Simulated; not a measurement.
# HClF (element-swapped structure): how the settings move a single-point run

Question: which choices in the input matter for HClF (element-swapped structure)?

Computed with an electronic-structure code (reference: DFT PBEsol, plane waves, PAW, scalar-relativistic, no spin polarisation, unless a step's input says otherwise).

## (1) The system as given

The structure is tetragonal, space group P4/nmm (No. 129). The conventional cell has a = 3.713 Å, b = 3.713 Å, c = 6.094 Å, α = 90.00°, β = 90.00°, γ = 90.00°. Cl (site symmetry 4mm) is surrounded by 5 H at 2.71 to 2.77 Å and 4 F at 2.83 Å. F (site symmetry -4m2) is surrounded by 4 H at 2.24 Å. Around H (site symmetry 4mm) lie 4 F at 2.24 Å.

As a file:

```xyz
6
Lattice="3.7128 0.0000 0.0000 0.0000 3.7128 0.0000 0.0000 0.0000 6.0941" Properties=species:S:1:pos:R:3 pbc="T T T"
Cl    0.9282    0.9282    3.9557
Cl    2.7846    2.7846    2.1384
F     2.7846    0.9282    0.0000
F     0.9282    2.7846    0.0000
H     0.9282    0.9282    1.2459
H     2.7846    2.7846    4.8481
```

## (2) Reference

Input file input.yaml:

```yaml
crystal:
  lattice:
    - [3.712772, 0.0, 0.0]
    - [0.0, 3.712772, 0.0]
    - [0.0, 0.0, 6.094065]
  atoms:
    - { symbol: Cl, position: [0.25, 0.25, 0.6491] }
    - { symbol: Cl, position: [0.75, 0.75, 0.3509] }
    - { symbol: F, position: [0.75, 0.25, 0.0] }
    - { symbol: F, position: [0.25, 0.75, 0.0] }
    - { symbol: H, position: [0.25, 0.25, 0.20445] }
    - { symbol: H, position: [0.75, 0.75, 0.79555] }
  symmetry: { tolerance: 0.0003 }
kpoints:
  mp_grid: { grid: [5, 5, 3], shift: [0, 0, 0] }
magnetization:
  spin_polarized: false
scf:
  occupations: { method: fermi_dirac }
hamiltonian:
  pseudopotentials: { kind: paw }
  xc: pbesol
basis:
  ecutwfc: 420
output:
  forces: true
  stress: true
  eigenvalues: true
```

The run is started by

```console
dft run input.yaml --threads 1 --pin off --max-ram 2560MiB --backend cpu --events-out ev --progress --plain --runs-dir out
```

## (3) Changing settings: n_extra_bands 32, scf.algorithm direct_min, dispersion d3bj

Edit input.yaml of step 2 so:

```diff
@@ -19,2 +19,4 @@
   occupations: { method: fermi_dirac }
+  n_extra_bands: 32
+  algorithm: direct_min
 hamiltonian:
@@ -22,2 +24,3 @@
   xc: pbesol
+  dispersion: d3bj
 basis:
```

## (4) Changing settings: mixing.algorithm anderson, mixing.beta 0.9, preconditioner kerker_dos

Edit input.yaml of step 2 so:

```diff
@@ -19,2 +19,3 @@
   occupations: { method: fermi_dirac }
+  mixing: { algorithm: anderson, beta: 0.9, preconditioner: kerker_dos }
 hamiltonian:
```

## (5) Changing settings: xc_grid 1

Edit input.yaml of step 2 so:

```diff
@@ -24,2 +24,3 @@
   ecutwfc: 420
+  xc_grid: 1
 output:
```

## (6) Changing settings: eigensolver.kind davidson, ecutrho_ratio 4

Edit input.yaml of step 2 so:

```diff
@@ -19,2 +19,3 @@
   occupations: { method: fermi_dirac }
+  eigensolver: { kind: davidson }
 hamiltonian:
@@ -24,2 +25,3 @@
   ecutwfc: 420
+  ecutrho_ratio: 4
 output:
```

**Question.** What will these runs give? Wanted: for each run, ending; energy change; pressure; gap; force.

The runs gave:

```
                                                                     run     ending                                    energy change  pressure (GPa)  gap (eV)  force (eV/Å)  cycles   time
                                                               reference  converged                                                0           -10.3      0.00          1.08       7  1.5 s
          1: n_extra_bands 32, scf.algorithm direct_min, dispersion d3bj  converged  -72.3 meV/atom (offset of the dispersion model)           -11.1      0.00          1.08       4  5.5 s
2: mixing.algorithm anderson, mixing.beta 0.9, preconditioner kerker_dos  converged                                     0.0 meV/atom           -10.3      0.00          1.08      11  1.8 s
                                                            3: xc_grid 1  converged                                     0.0 meV/atom           -10.3      0.00          1.08       7  1.5 s
                           4: eigensolver.kind davidson, ecutrho_ratio 4  converged                                     0.0 meV/atom           -10.3      0.00          1.08       8    2 s
```

Residual by cycle in the longest SCF loop of each run; runs are numbered as in the table. The quantity is the density residual dr2, in eV.

```
cycle  reference    run 1    run 2    run 3    run 4
    1     0.0689   0.0691   0.0689   0.0689   0.0695
    2     0.0192  0.00326    0.115   0.0192   0.0195
    3    0.00123   1.0e-5  0.00629  0.00123  0.00125
    4     1.5e-5   2.7e-9  0.00112   1.5e-5   3.5e-5
    5     4.2e-6        -   3.5e-4   4.2e-6   9.2e-6
    6     3.7e-7        -   1.1e-4   3.7e-7   2.1e-6
    7     1.9e-8        -   4.6e-5   1.9e-8   1.0e-7
    8          -        -   1.0e-5        -   4.7e-9
    9          -        -   3.0e-6        -        -
   10          -        -   7.3e-7        -        -
   11          -        -   9.5e-8        -        -
```

Of the converged runs whose energies compare with the reference's, none moves it noticeably. The pressure spans -11.1 to -10.3 GPa over the reference and the converged variants. Of the variants the dearest is «n_extra_bands 32, scf.algorithm direct_min, dispersion d3bj» (5.5 s), the cheapest «xc_grid 1» (1.5 s), on a shared host.

The reference is no final answer either: its mesh is coarse for a cell with so small a gap or none; the structure is made up and not relaxed.

Time and hardware: 5 timed runs behind this (inputs of 6 atoms) took 1.5 to 5.5 s of wall time each (median 1.8 s), on one thread of Arm Neoverse V1. The machines were shared, and the program was a development build.
